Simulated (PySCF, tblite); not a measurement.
# C4H13GeNSi: geometry, infrared bands and NMR shifts

Aim: predict the infrared bands and NMR shifts of C4H13GeNSi (`C=C(C)[SiH2]N[CH2][GeH3]`).

Programs: tblite 0.8.0 and PySCF 2.14.0, with density-fitted response routines of our own. Each step states its level of theory. These are calculated values for one molecule in the gas phase, unless marked as measured. Atoms count from 0, in the outputs and in this text.

## (1) Starting geometry

20 atoms, charge 0, multiplicity 1; geometry from: force field or distance geometry start.

Bonds of the start (Å): C0–C1 1.33, C1–C2 1.49, C1–Si3 1.85, Si3–N4 1.74, N4–C5 1.41, C5–Ge6 1.96, C0–H7 1.08, C0–H8 1.10, C2–H9 1.13, C2–H10 1.09, C2–H11 1.12, Si3–H12 1.46, Si3–H13 1.50, N4–H14 1.01, C5–H15 1.12, C5–H16 1.10, Ge6–H17 1.55, Ge6–H18 1.54, Ge6–H19 1.56.

## (2) Relaxing the molecule with GFN2-xTB

Job settings and geometry (Å):

```
{"job": {"kind": "relax", "xc": "GFN2-xTB", "basis": "xTB"}, "charge": 0, "multiplicity": 1}
C     -2.593400     0.668800     1.114600
C     -1.959800     0.287100     0.007600
C     -2.776700    -0.376600    -1.043000
Si    -0.137800     0.547900    -0.183000
N      0.755000    -0.899200    -0.542000
C      2.023600    -0.769200    -1.149900
Ge     3.307200     0.239300    -0.063000
H     -2.126100     1.157600     1.958100
H     -3.673000     0.495300     1.186200
H     -3.512300     0.418100    -1.371400
H     -2.197900    -0.779700    -1.872100
H     -3.372000    -1.181000    -0.538000
H      0.085900     1.660800    -1.093200
H      0.352500     1.028000     1.145700
H      0.466500    -1.788800    -0.161500
H      2.480100    -1.784700    -1.211700
H      1.990400    -0.359100    -2.170600
H      3.272600     1.754000    -0.394900
H      2.891500     0.073200     1.414300
H      4.718800    -0.381200    -0.264600
```

The run is started by

```
$ OMP_NUM_THREADS=1 python probes_run.py task.json out
```

One launch serves the whole session: the jobs run in the order shown.

Log:

```text
step      E/eV     max force
  0    -590.90600    2.097
  1    -591.06865    0.764
  2    -591.14171    0.671
  3    -591.20085    0.577
  4    -591.23647    0.570
  5    -591.26377    0.413
  6    -591.28427    0.337
  7    -591.30138    0.312
  8    -591.31637    0.349
  9    -591.32852    0.297
 10    -591.33646    0.225
 11    -591.34129    0.209
 12    -591.34470    0.161
 13    -591.34765    0.143
 14    -591.35048    0.145
 15    -591.35304    0.146
 16    -591.35533    0.131
 17    -591.35769    0.143
 18    -591.36012    0.113
 19    -591.36226    0.116
 20    -591.36400    0.102
 21    -591.36568    0.123
 22    -591.36777    0.176
 23    -591.37036    0.178
 24    -591.37297    0.126
 25    -591.37518    0.110
 26    -591.37720    0.160
 27    -591.37935    0.187
 28    -591.38151    0.147
 29    -591.38341    0.100
 30    -591.38519    0.117
 31    -591.38732    0.183
 32    -591.38985    0.188
 33    -591.39238    0.122
 34    -591.39461    0.134
 35    -591.39677    0.152
 36    -591.39923    0.227
 37    -591.40196    0.216
 38    -591.40453    0.117
 39    -591.40676    0.101
 40    -591.40879    0.118
 41    -591.41086    0.147
 42    -591.41299    0.103
 43    -591.41503    0.106
 44    -591.41713    0.125
 45    -591.41965    0.169
 46    -591.42236    0.165
 47    -591.42474    0.124
 48    -591.42678    0.111
 49    -591.42870    0.111
 50    -591.43060    0.130
 51    -591.43232    0.105
 52    -591.43367    0.117
 53    -591.43446    0.123
 54    -591.43626    0.148
 55    -591.43856    0.125
 56    -591.44174    0.115
 57    -591.44355    0.124
 58    -591.44532    0.128
 59    -591.44776    0.116
 60    -591.45062    0.112
 61    -591.45327    0.108
 62    -591.45522    0.103
 63    -591.45667    0.089
 64    -591.45795    0.099
 65    -591.45831    0.146
 66    -591.46003    0.070
 67    -591.46082    0.075
 68    -591.46267    0.085
 69    -591.46433    0.119
 70    -591.46646    0.113
 71    -591.46803    0.087
 72    -591.46928    0.078
 73    -591.47029    0.081
 74    -591.47182    0.116
 75    -591.47397    0.131
 76    -591.47609    0.112
 77    -591.47728    0.052
 78    -591.47783    0.052
 79    -591.47820    0.039
 80    -591.47868    0.053
 81    -591.47926    0.052
 82    -591.47970    0.044
 83    -591.47998    0.033
 84    -591.48022    0.037
 85    -591.48048    0.044
 86    -591.48071    0.037
 87    -591.48090    0.034
 88    -591.48107    0.027
 89    -591.48124    0.025
 90    -591.48139    0.026
 91    -591.48155    0.031
 92    -591.48170    0.030
 93    -591.48183    0.022
 94    -591.48193    0.021
 95    -591.48204    0.023
 96    -591.48217    0.032
 97    -591.48233    0.031
 98    -591.48247    0.024
 99    -591.48258    0.026
100    -591.48268    0.024
101    -591.48280    0.030
102    -591.48294    0.031
103    -591.48308    0.025
104    -591.48319    0.023
105    -591.48330    0.028
106    -591.48345    0.031
107    -591.48369    0.030
108    -591.48401    0.033
109    -591.48435    0.043
110    -591.48467    0.048
111    -591.48502    0.054
112    -591.48550    0.056
113    -591.48619    0.063
114    -591.48693    0.061
115    -591.48740    0.036
116    -591.48762    0.022
117    -591.48772    0.025
118    -591.48779    0.028
119    -591.48788    0.018
120    -591.48798    0.013
121    -591.48802    0.012
122    -591.48806    0.015
123    -591.48811    0.016
124    -591.48816    0.016
125    -591.48819    0.013
126    -591.48822    0.010
127    -591.48824    0.011
128    -591.48827    0.012
129    -591.48833    0.018
130    -591.48842    0.023
131    -591.48852    0.022
132    -591.48862    0.020
133    -591.48871    0.021
134    -591.48877    0.018
135    -591.48882    0.016
136    -591.48886    0.014
137    -591.48890    0.018
138    -591.48895    0.023
139    -591.48904    0.023
140    -591.48914    0.030
141    -591.48926    0.033
142    -591.48939    0.030
143    -591.48953    0.026
144    -591.48970    0.030
145    -591.48990    0.041
146    -591.49011    0.045
147    -591.49031    0.040
148    -591.49049    0.026
149    -591.49061    0.026
150    -591.49072    0.027
151    -591.49081    0.028
152    -591.49090    0.017
153    -591.49097    0.017
154    -591.49103    0.020
155    -591.49111    0.022
156    -591.49121    0.025
157    -591.49131    0.019
158    -591.49138    0.014
159    -591.49143    0.017
160    -591.49148    0.019
161    -591.49152    0.015
162    -591.49156    0.016
163    -591.49159    0.012
164    -591.49162    0.016
165    -591.49165    0.016
166    -591.49168    0.013
167    -591.49172    0.014
168    -591.49175    0.013
169    -591.49177    0.017
170    -591.49180    0.016
171    -591.49182    0.012
172    -591.49184    0.011
173    -591.49185    0.009
```

Along the way: (not every step is listed)

| step | energy from step 0 (eV) | largest force (eV/Å) |
| --- | --- | --- |
| 0 | 0.0000 | 2.0969 |
| 1 | -0.1627 | 0.7636 |
| 2 | -0.2357 | 0.6713 |
| 3 | -0.2948 | 0.5767 |
| 4 | -0.3305 | 0.5703 |
| 5 | -0.3578 | 0.4130 |
| 6 | -0.3783 | 0.3366 |
| 7 | -0.3954 | 0.3117 |
| 8 | -0.4104 | 0.3485 |
| 24 | -0.4670 | 0.1258 |
| 40 | -0.5028 | 0.1181 |
| 56 | -0.5357 | 0.1145 |
| 72 | -0.5633 | 0.0776 |
| 88 | -0.5751 | 0.0268 |
| 104 | -0.5772 | 0.0227 |
| 120 | -0.5820 | 0.0132 |
| 136 | -0.5829 | 0.0136 |
| 152 | -0.5849 | 0.0175 |
| 168 | -0.5858 | 0.0132 |
| 169 | -0.5858 | 0.0169 |
| 170 | -0.5858 | 0.0161 |
| 171 | -0.5858 | 0.0119 |
| 172 | -0.5858 | 0.0108 |
| 173 | -0.5859 | 0.0088 |

Close pairs (by a distance rule), those that changed most:

| bond | before (Å) | after (Å) | change (Å) |
| --- | --- | --- | --- |
| Ge6–H19 | 1.555 | 1.498 | -0.057 |
| Ge6–H17 | 1.551 | 1.495 | -0.056 |
| Ge6–H18 | 1.544 | 1.500 | -0.043 |
| C2–H9 | 1.132 | 1.089 | -0.042 |
| C1–Si3 | 1.850 | 1.886 | +0.036 |
| C2–H11 | 1.121 | 1.089 | -0.032 |
| C5–Ge6 | 1.961 | 1.992 | +0.031 |
| N4–C5 | 1.413 | 1.440 | +0.027 |

The end geometry stands in the next job.

## (3) Vibrational analysis with GFN2-xTB

Job settings and geometry (Å):

```
{"job": {"kind": "ir", "xc": "GFN2-xTB", "basis": "xTB"}, "charge": 0, "multiplicity": 1}
C     -2.556663     0.669908     1.189741
C     -2.009392     0.288804     0.045294
C     -2.745601    -0.601245    -0.907611
Si    -0.297065     0.872445    -0.488225
N      0.628194    -0.564194    -0.689513
C      1.981817    -0.530974    -1.178905
Ge     3.379372    -0.101516     0.174223
H     -2.043170     1.321234     1.876985
H     -3.544060     0.351292     1.493165
H     -2.954597    -0.057459    -1.828163
H     -2.133381    -1.462062    -1.170284
H     -3.687236    -0.949227    -0.485420
H     -0.311662     1.488974    -1.822110
H      0.216022     1.849201     0.490264
H      0.500608    -1.295324    -0.003082
H      2.229365    -1.500192    -1.629591
H      2.032796     0.213660    -1.975446
H      3.189656     1.243474     0.797735
H      3.364957    -1.095793     1.297530
H      4.754890    -0.130327    -0.418711
```

Log:

```text
mode    cm-1     km/mol
  1      26.3      0.03
  2      34.5      0.15
  3      64.2      0.22
  4      91.3      0.19
  5     111.9      0.08
  6     139.1      0.40
  7     200.7      3.38
  8     257.3      0.46
  9     283.1      6.88
 10     374.0      0.67
 11     396.1     13.05
 12     421.1     43.75
 13     465.9     33.40
 14     520.3     21.34
 15     531.7    198.45
 16     576.8     20.25
 17     607.0     40.60
 18     645.4     23.90
 19     683.3     10.51
 20     736.4    348.11
 21     763.9    365.48
 22     785.0    246.54
 23     806.7    253.53
 24     839.9     28.52
 25     864.5     84.30
 26     871.5     83.15
 27     908.7     36.08
 28     970.0      7.93
 29    1014.1     13.30
 30    1038.5      0.64
 31    1135.5     34.13
 32    1141.8    109.53
 33    1228.6      4.26
 34    1250.1     12.57
 35    1362.9     88.36
 36    1397.7      2.65
 37    1428.4      1.20
 38    1452.3      2.40
 39    1479.6      4.90
 40    1489.8      4.04
 41    1694.1      6.82
 42    1956.3    161.42
 43    2045.3    484.79
 44    2067.9    440.33
 45    2146.2    419.41
 46    2204.8    250.30
 47    2876.8     59.02
 48    2954.8     37.29
 49    3002.4     31.33
 50    3011.8     48.14
 51    3021.1     19.85
 52    3057.0     73.52
 53    3106.5     46.39
 54    3412.5      5.67
```

The strongest bands and the atoms that carry them (share of the mass-weighted mode):

| cm⁻¹ | km/mol | atoms |
| --- | --- | --- |
| 736 | 348.1 | H12 30 %, H13 23 % |
| 764 | 365.5 | H17 29 %, H19 24 %, H18 22 % |
| 785 | 246.5 | Si3 20 %, C5 18 %, H15 14 %, H13 11 % |
| 807 | 253.5 | H12 46 %, H13 42 % |
| 2045 | 484.8 | H18 52 %, H19 45 % |
| 2068 | 440.3 | H17 76 %, H19 17 % |
| 2146 | 419.4 | H13 90 % |
| 2205 | 250.3 | H12 92 % |

## (4) NMR shieldings: PBE0/pcSseg-1

Settings changed since step 3:

```diff
@@ -1,2 +1,2 @@
-{"job": {"kind": "ir", "xc": "GFN2-xTB", "basis": "xTB"}, "charge": 0, "multiplicity": 1}
+{"job": {"kind": "nmr", "xc": "PBE0", "basis": "pcSseg-1"}, "charge": 0, "multiplicity": 1}
 C     -2.556663     0.669908     1.189741
```

Level: GIAO PBE0/pcSseg-1 NMR shielding, non-relativistic, gas phase.

Log:

```text
coarse grid: 71808 points
cycle   1  E = -2580.4834967076  dE = -1.577e-01  |g| = 9.328e-01  |ddm| = 4.011e+00
cycle   2  E = -2580.4407326647  dE =  4.276e-02  |g| = 9.838e-01  |ddm| = 1.188e+00
cycle   3  E = -2580.5646591523  dE = -1.239e-01  |g| = 1.447e-01  |ddm| = 8.418e-01
cycle   4  E = -2580.5685690996  dE = -3.910e-03  |g| = 6.188e-02  |ddm| = 1.951e-01
cycle   5  E = -2580.5693496344  dE = -7.805e-04  |g| = 9.063e-03  |ddm| = 6.046e-02
cycle   6  E = -2580.5693649344  dE = -1.530e-05  |g| = 4.845e-03  |ddm| = 1.134e-02
cycle   7  E = -2580.5693707022  dE = -5.768e-06  |g| = 6.899e-04  |ddm| = 4.399e-03
final grid: 150624 points
cycle   8  E = -2580.5693151483  dE =  1.508e-09  |g| = 9.347e-04  |ddm| = 2.672e-03
cycle   9  E = -2580.5693148070  dE =  3.412e-07  |g| = 1.514e-03  |ddm| = 2.001e-03
cycle  10  E = -2580.5693153543  dE = -5.473e-07  |g| = 1.452e-04  |ddm| = 1.231e-03
cycle  11  E = -2580.5693153595  dE = -5.194e-09  |g| = 2.325e-05  |ddm| = 1.458e-04
cycle  12  E = -2580.5693153596  dE = -8.913e-11  |g| = 3.134e-06  |ddm| = 2.170e-05
converged SCF energy = -2580.5693153596

GIAO shielding tensors (ppm)
atom      isotropic    diamagn.    paramagn.     s11        s22        s33       span
  0 C       50.518     253.174    -202.656    -64.647     70.639    145.564    210.211
  1 C       34.911     264.504    -229.594    -80.289      8.036    176.985    257.274
  2 C      159.631     245.785     -86.154    144.495    149.189    185.208     40.713
  3 Si     380.294     884.489    -504.195    346.998    370.139    423.745     76.747
  4 N      242.697     327.179     -84.482    202.563    245.883    279.645     77.081
  5 C      154.759     241.995     -87.236    122.106    150.002    192.171     70.065
  6 Ge    1591.309    2755.053   -1163.744   1505.698   1572.768   1695.461    189.763
  7 H       25.945      33.070      -7.126     22.714     24.626     30.494      7.780
  8 H       25.632      30.639      -5.007     22.332     25.247     29.316      6.983
  9 H       29.604      28.200       1.404     25.786     27.989     35.037      9.250
 10 H       29.384      30.846      -1.462     24.388     30.470     33.295      8.907
 11 H       29.846      29.226       0.620     26.363     28.195     34.979      8.616
 12 H       26.899      31.936      -5.037     24.647     24.930     31.119      6.472
 13 H       26.635      33.016      -6.381     22.626     26.380     30.899      8.273
 14 H       32.079      37.552      -5.473     22.691     33.408     40.139     17.448
 15 H       28.257      28.046       0.210     21.289     28.547     34.933     13.645
 16 H       28.625      29.315      -0.690     23.164     29.492     33.219     10.054
 17 H       28.008      29.311      -1.303     21.117     24.031     38.875     17.759
 18 H       28.434      29.294      -0.860     22.268     23.561     39.472     17.203
 19 H       28.243      28.128       0.115     21.538     22.473     40.717     19.179
```

Run time: 95 s. Hardware: 1 thread of Arm Neoverse N1, shared host; peak memory 0.93 GiB.

Shifts follow as δ = σ(reference) − σ, with reference shieldings (ppm) from runs at the same level and on the same kind of geometry: 1H TMS 31.72, 13C TMS 186.9, 29Si TMS 349.2, 15N NH3 267.7, 73Ge GeMe4 1331. The references are single molecules in the gas phase, so shifts against H2O, NH3, PH3, H3PO4 or CFCl3 are not on the usual liquid scales and can be off by tens of ppm. Atoms listed in one row are averaged.

| atoms | environment | σ (ppm) | δ (ppm) |
| --- | --- | --- | --- |
| C1 | fully substituted alkene carbon | 34.9 | 152.0 |
| C0 | terminal =CH2 carbon | 50.5 | 136.4 |
| C5 | sp3 CH2 bonded to Ge and N | 154.8 | 32.2 |
| C2 | allylic methyl carbon | 159.6 | 27.3 |
| H8 | hydrogen on a terminal =CH2 carbon | 25.63 | 6.09 |
| H7 | hydrogen on a terminal =CH2 carbon | 25.94 | 5.77 |
| H12, H13 | hydrogen on a silicon bonded to C, N | 26.77 | 4.95 |
| H17, H18, H19 | hydrogen on a germanium bonded to C | 28.23 | 3.49 |
| H15, H16 | hydrogen on an sp3 CH2 bonded to Ge and N | 28.44 | 3.28 |
| H9, H10, H11 | hydrogen on an allylic methyl carbon | 29.61 | 2.11 |
| H14 | hydrogen on a nitrogen bonded to C, Si | 32.08 | -0.36 |
| Si3 | silicon bonded to C, N, 2 H | 380.3 | -31.1 |
| N4 | nitrogen bonded to C, Si, H | 242.7 | 25.0 |
| Ge6 | germanium bonded to C, 3 H | 1591 | -260 |

The run also stored atomic charges by several schemes (e):

| atoms | Mulliken | IAO | Hirshfeld | ESP fit |
| --- | --- | --- | --- | --- |
| C0 | -0.08 | -0.30 | -0.10 | -0.49 |
| C1 | -0.61 | -0.25 | -0.08 | 0.08 |
| C2 | -0.18 | -0.42 | -0.12 | -0.36 |
| Si3 | 0.84 | 0.88 | 0.35 | 0.38 |
| N4 | -0.66 | -0.67 | -0.24 | -0.61 |
| C5 | -0.25 | -0.37 | -0.10 | -0.11 |
| Ge6 | 0.19 | 0.44 | 0.28 | 0.30 |

Mayer bond orders: C0–C1 1.97, C1–C2 1.04, C1–Si3 0.87, Si3–N4 0.97, N4–C5 0.95, C5–Ge6 0.94.

The fields below are evaluated on a grid from the run's orbitals.

Frontier orbitals at PBE0/pcSseg-1, with the share of their density that lies nearest to each atom:

| orbital | energy (eV) | lies on |
| --- | --- | --- |
| HOMO | -6.47 | N4 50 %; C5 10 %; Ge6 9 % |
| LUMO | -0.16 | C0, C1 about 27 % each; Si3 9 %; H7, H8 about 8 % each |

ELF in a plane through or near 8 of the atoms.

Ten even steps from ' ' (0.00) to '@' (1.00):
```
                                                        
                                                        
                                                        
                                ::@@@@::                
              ::==::            **@@@@==                
            ::##%%##..    ..    **@@@@++==++..          
            --##@@##..    ..    ::%%##**@@@@**          
      ..--::::::--++      ........**----@@@@##          
    ::%%@@%%..****::  ..----::++****%%======..          
    ==@@@@@@::****--::--####::**%%..==::                
    ==@@@@@@**..--%%**##++##==::++##@@++**##::          
    ..%%@@@@++--****::%%--++**  ..++::==@@@@##          
        ++--    ==%%++++##@@**  ::%%----%%%%++          
                %%@@@@..::##==  ==@@##--::..            
                %%@@@@    ::    --##==..                
                ::**--            ..                    
                                                        
                                                        
                                                        
                                                        
```
The map spans 14.7 Å across and 10.0 Å up, centred on the molecule. Atoms in the plane (x, y in Å): C0 (2.6, 1.4), C1 (2.0, 0.3), C2 (2.7, -1.0), N4 (-0.7, -0.6), C5 (-2.0, -0.9), Ge6 (-3.4, 0.5), H7 (2.2, 2.4), H19 (-4.8, 0.1).

log10 of the density (e/Å³) in the same plane.

Ten even steps from '0' (-4.0) to '9' (1.6):
```
0000000000000000000000000000
0000000000000000000000000000
0000000000000000122110000000
0000012222111112344321000000
0000123333212223455433200000
0001234454322333567654310000
0012345565433444567765420000
0023456665434445569776420000
0134567996545556677655320000
0134677996556666687654310000
0134666677678765677665320000
0123555567779865567766420000
0012344467767754567765420000
0001223457655544566654310000
0000012356544433455443210000
0000001234432212233322100000
0000000122221000122210000000
0000000000000000000000000000
0000000000000000000000000000
0000000000000000000000000000
```
The map spans 14.7 Å across and 10.0 Å up, centred on the molecule. Atoms in the plane (x, y in Å): C0 (2.6, 1.4), C1 (2.0, 0.3), C2 (2.7, -1.0), N4 (-0.7, -0.6), C5 (-2.0, -0.9), Ge6 (-3.4, 0.5), H7 (2.2, 2.4), H19 (-4.8, 0.1).

On the surface of density 0.002 e/bohr³ the electrostatic potential runs from -0.88 V near N4 to 1.25 V near H14.

## (5) Outcome

```
                                                              quantity                                          value
                             strongest single infrared mode (GFN2-xTB)                          2045 cm⁻¹, 485 km/mol
                                          zero-point energy (GFN2-xTB)                                  94.3 kcal/mol
                                13C shifts against TMS (PBE0/pcSseg-1)                   152.0, 136.4, 32.2, 27.3 ppm
1H shifts against TMS (PBE0/pcSseg-1, means over atoms taken as alike)  6.09, 5.77, 4.95, 3.49, 3.28, 2.11, -0.36 ppm
                               29Si shifts against TMS (PBE0/pcSseg-1)                                      -31.1 ppm
                                15N shifts against NH3 (PBE0/pcSseg-1)                                       25.0 ppm
                             73Ge shifts against GeMe4 (PBE0/pcSseg-1)                                       -260 ppm
                                 surface potential, least and greatest                             -0.88 V and 1.25 V
```

**Reading.** Over 173 steps the energy fell by 0.586 eV; of the close pairs, Ge6–H19 changed most, 1.555 to 1.498 Å. No mode is imaginary among the 54: a minimum at this level. The strongest single mode, at 2045 cm⁻¹, moves mainly H18 and H19. Unscaled tight-binding wavenumbers are off by several per cent, some by more. Its intensities can rank the bands wrongly. The most deshielded carbon is C1 (fully substituted alkene carbon), at 152.0 ppm: the olefinic region. At PBE0/pcSseg-1: The widest tensor belongs to C1: span 257 ppm, with a paramagnetic part of -230 ppm. Spin-orbit coupling is left out, which matters for shieldings and couplings at and beside the heavy atoms.
